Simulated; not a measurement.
# CuCl: the cost of one run

Method: DFT PBE, scalar-relativistic, plane waves, PAW.

## 1. The structure to begin with

The structure is cubic, space group Pm-3m (No. 221). The conventional cell has a = 4.504 Å, b = 4.504 Å, c = 4.504 Å, α = 90.00°, β = 90.00°, γ = 90.00°. Cu (site symmetry 4/mmm) is surrounded by 4 Cl at 2.25 Å. Cl (site symmetry 4/mmm) is surrounded by 4 Cu at 2.25 Å.

As a file:

```cif
data_structure
_symmetry_space_group_name_H-M 'Pm-3m'
_symmetry_Int_Tables_number 221
_cell_length_a 4.5036
_cell_length_b 4.5036
_cell_length_c 4.5036
_cell_angle_alpha 90.000
_cell_angle_beta 90.000
_cell_angle_gamma 90.000
_cell_volume 91.34
loop_
_atom_site_label
_atom_site_type_symbol
_atom_site_symmetry_multiplicity
_atom_site_Wyckoff_symbol
_atom_site_fract_x
_atom_site_fract_y
_atom_site_fract_z
_atom_site_occupancy
Cu1 Cu 3 d 0.00000 0.50000 0.00000 1
Cl1 Cl 3 c 0.50000 0.00000 0.50000 1
```

A structure generator made this guess: 4-connected net, two elements alternating (Pm-3m, No. 221). Its size is a rough estimate.

## 2. The guess as it stands, on a coarse mesh

input.yaml

```yaml
crystal:
  lattice:
    - [4.5036, 0.0, 0.0]
    - [0.0, 4.5036, 0.0]
    - [0.0, 0.0, 4.5036]
  atoms:
    - { symbol: Cu, position: [0.0, 0.5, 0.0], spin: 1.0 }
    - { symbol: Cu, position: [0.0, 0.0, 0.5], spin: 1.0 }
    - { symbol: Cu, position: [0.5, 0.0, 0.0], spin: 1.0 }
    - { symbol: Cl, position: [0.5, 0.0, 0.5] }
    - { symbol: Cl, position: [0.5, 0.5, 0.0] }
    - { symbol: Cl, position: [0.0, 0.5, 0.5] }
basis:
  ecutwfc: 420
kpoints:
  mp_grid: { grid: [4, 4, 4] }
hamiltonian:
  xc: pbe
scf:
  occupations: { method: gaussian, width: 0.1 }
  lower_state_search: "off"
output:
  forces: true
  stress: true
  eigenvalues: true
  populations: true
magnetization:
  spin_polarized: true
```

The run is started by

```bash
$ dft run input.yaml --threads 1 --pin off --max-ram 2560MiB --backend cpu --events-out ev --progress --plain --runs-dir out
```

**Question.** How long does this run take on 1 thread of Intel Xeon Platinum 8488C (Sapphire Rapids), shared host, and how much memory does it need?

About 7.5 s, with a peak of 0.44 GiB.
